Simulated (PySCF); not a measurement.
# C2H2BrN (bromoacetonitrile): HF/3-21G

Aim: the energy change on altering one bond length of C2H2BrN (bromoacetonitrile) at HF/3-21G, from 2 runs. The job is set up through a Python script.

The calculation is run with PySCF 2.14.0.

2 further runs of the same task are left out: 2 set aside as unsound or not needed.

## 1. Starting point

The species is C2H2BrN (6 atoms), meant as a singlet with charge 0. As SMILES, `N#CCBr`. The coordinates come from a PBE0-D4/def2-TZVP relaxation.

Bond lengths: N1–C2 1.149 Å, C2–C3 1.444 Å, C3–Br4 1.940 Å, C3–H5 1.088 Å, C3–H6 1.088 Å. Angles: N1–C2–C3 179.0°, C2–C3–Br4 111.4°, C2–C3–H5 110.5°, C2–C3–H6 110.5°, Br4–C3–H5 107.2°, Br4–C3–H6 107.2°, H5–C3–H6 109.9°.

## 2. A single-point energy at HF/3-21G

calc.py reads:

```python
# N#CCBr
from pyscf import gto, scf

mol = gto.Mole()
mol.atom = '''
N    0.466200  -1.957100   0.836200
C    0.272900  -0.905000   0.416300
C    0.051500   0.425400  -0.099600
Br  -1.556700   0.505200  -1.181800
H    0.881600   0.732400  -0.733000
H   -0.073400   1.135200   0.715800
'''
mol.charge = 0
mol.max_memory = 1860
mol.spin = 0
mol.verbose = 4
mol.basis = '3-21g'
mol.build()

mf = scf.RHF(mol)
mf.conv_tol = 1e-10
mf.kernel()
if not mf.converged:
    mf = mf.newton().run(mf.mo_coeff, mf.mo_occ)

energy = mf.e_tot
print('E = %.10f Eh' % energy)
```

The run is started by

```console
$ OMP_NUM_THREADS=1 python calc.py
```

What it wrote:

```text
PySCF version 2.14.0

[INPUT] num. atoms = 6
[INPUT] num. electrons = 56
[INPUT] charge = 0
[INPUT] spin (= nelec alpha-beta = 2S) = 0
[INPUT] symmetry False subgroup None
[INPUT] Mole.unit = angstrom
[INPUT] Symbol           X                Y                Z      unit          X                Y                Z       unit  Magmom
[INPUT]  1 N      0.466200000000  -1.957100000000   0.836200000000 AA    0.880990319272  -3.698382998386   1.580188985361 Bohr   0.0
[INPUT]  2 C      0.272900000000  -0.905000000000   0.416300000000 AA    0.515706259394  -1.710202142731   0.786692985656 Bohr   0.0
[INPUT]  3 C      0.051500000000   0.425400000000  -0.099600000000 AA    0.097320895415   0.803889493390  -0.188216722007 Bohr   0.0
[INPUT]  4 Br    -1.556700000000   0.505200000000  -1.181800000000 AA   -2.941736658110   0.954689638130  -2.233278334011 Bohr   0.0
[INPUT]  5 H      0.881600000000   0.732400000000  -0.733000000000 AA    1.665982551417   1.384035413631  -1.385169249306 Bohr   0.0
[INPUT]  6 H     -0.073400000000   1.135200000000   0.715800000000 AA   -0.138705897543   2.145217096606   1.352665959964 Bohr   0.0

nuclear repulsion = 198.724885424306
number of shells = 29
number of NR pGTOs = 105
number of NR cGTOs = 53
basis = 3-21g
ecp = {}

******** <class 'pyscf.scf.hf.RHF'> ********
method = RHF
initial guess = minao
damping factor = 0
level_shift factor = 0
DIIS = <class 'pyscf.scf.diis.CDIIS'>
diis_start_cycle = 1
diis_space = 8
diis_damp = 0
SCF conv_tol = 1e-10
SCF conv_tol_grad = None
SCF max_cycles = 50
direct_scf = True
direct_scf_tol = 1e-13
Set gradient conv threshold to 1e-05
Initial guess from minao.
init E= -2688.41759399822
  HOMO = -0.357973960080531  LUMO = -0.000359317536378523  gap/eV = 9.73119
cycle= 1 E= -2690.52435524159  delta_E= -2.11  |g|= 0.63  |ddm|= 2.67
  HOMO = -0.408594663709082  LUMO = 0.0533591580037771  gap/eV = 12.57040
cycle= 2 E= -2690.57746886356  delta_E= -0.0531  |g|= 0.582  |ddm|= 1.32
  HOMO = -0.410938747365217  LUMO = 0.0997531342653293  gap/eV = 13.89663
cycle= 3 E= -2690.64935026358  delta_E= -0.0719  |g|= 0.0645  |ddm|= 0.58
  HOMO = -0.421392897604011  LUMO = 0.109502755538425  gap/eV = 14.44641
cycle= 4 E= -2690.65076644851  delta_E= -0.00142  |g|= 0.03  |ddm|= 0.117
  HOMO = -0.419512597157726  LUMO = 0.109740117231752  gap/eV = 14.40170
cycle= 5 E= -2690.65105749486  delta_E= -0.000291  |g|= 0.00581  |ddm|= 0.0579
  HOMO = -0.419432057665579  LUMO = 0.109827463131545  gap/eV = 14.40189
cycle= 6 E= -2690.65107653741  delta_E= -1.9e-05  |g|= 0.00169  |ddm|= 0.019
  HOMO = -0.41974723190587  LUMO = 0.109705902303934  gap/eV = 14.40715
cycle= 7 E= -2690.65107763302  delta_E= -1.1e-06  |g|= 0.000376  |ddm|= 0.00416
  HOMO = -0.419728693084395  LUMO = 0.109746828738096  gap/eV = 14.40776
cycle= 8 E= -2690.65107770821  delta_E= -7.52e-08  |g|= 0.000102  |ddm|= 0.000801
  HOMO = -0.419725860360862  LUMO = 0.109741222788079  gap/eV = 14.40753
cycle= 9 E= -2690.65107772187  delta_E= -1.37e-08  |g|= 4.97e-05  |ddm|= 0.000243
  HOMO = -0.419733327335495  LUMO = 0.10973525598372  gap/eV = 14.40757
cycle= 10 E= -2690.65107772629  delta_E= -4.42e-09  |g|= 1.32e-05  |ddm|= 0.00017
  HOMO = -0.419730753756122  LUMO = 0.10973721494338  gap/eV = 14.40756
cycle= 11 E= -2690.65107772655  delta_E= -2.6e-10  |g|= 4.36e-06  |ddm|= 4.45e-05
  HOMO = -0.419731324953346  LUMO = 0.109736478955431  gap/eV = 14.40755
cycle= 12 E= -2690.65107772657  delta_E= -2.18e-11  |g|= 1.89e-06  |ddm|= 1.25e-05
  HOMO = -0.419731159539062  LUMO = 0.109736736157027  gap/eV = 14.40756
Extra cycle  E= -2690.65107772657  delta_E=    0  |g|= 1.28e-06  |ddm|= 3e-06
converged SCF energy = -2690.65107772657
E = -2690.6510777266 Eh
```

It took 0.87 s on 1 thread of Intel Xeon Platinum 8488C (Sapphire Rapids), shared host; peak memory 0.11 GiB.

## 3. The distorted shape, same level

run.py reads:

```python
from pyscf import gto

mol = gto.Mole()
mol.atom = '''
N        0.576900      -2.622301       1.094150
C        0.383600      -1.570201       0.674250
C        0.051500       0.425400      -0.099600
Br      -1.556700       0.505200      -1.181800
H        0.881600       0.732400      -0.733000
H       -0.073400       1.135200       0.715800
'''
mol.charge = 0
mol.verbose = 3
mol.max_memory = 1860
mol.basis = '3-21g'
mol.build()

hf = mol.RHF()
hf.conv_tol = 1e-10
hf.kernel()
if not hf.converged:
    hf = hf.newton().run(hf.mo_coeff, hf.mo_occ)

e_tot = hf.e_tot
print('E(%s) = %.9f' % ('HF', e_tot))
```

The run is started by

```console
$ OMP_NUM_THREADS=1 python run.py
```

What it wrote:

```text
converged SCF energy = -2690.52759225314
E(HF) = -2690.527592253
```

Wall time 0.91 s (1 thread of Intel Xeon Platinum 8488C (Sapphire Rapids), shared host); peak memory 0.12 GiB.

## 4. Outcome

Level: HF/3-21G.

| quantity | value |
| --- | --- |
| first shape: total energy | -2690.65108 Eh |
| first shape: dipole moment | 3.32 D |
| first shape: HOMO energy | -11.42 eV |
| first shape: LUMO energy | 2.99 eV |
| first shape: HOMO–LUMO gap | 14.41 eV |
| distorted shape: total energy | -2690.52759 Eh |
| distorted shape: dipole moment | 5.56 D |
| distorted shape: HOMO energy | -11.74 eV |
| distorted shape: LUMO energy | 1.16 eV |
| distorted shape: HOMO–LUMO gap | 12.90 eV |
| energy change with the C2–C3 bond stretched from 1.444 to 2.166 Å | 3.360 eV |

What this shows: With the C2–C3 bond stretched from 1.444 to 2.166 Å the energy rises by 3.36 eV (324 kJ/mol). The first shape isn't relaxed at this level, so the change isn't measured from a minimum. Mulliken charges (first shape) run from -0.70 on C3 to +0.37 on C2. Mulliken charges (distorted shape) run from -0.54 on C3 to +0.31 on H5; they depend strongly on the basis.
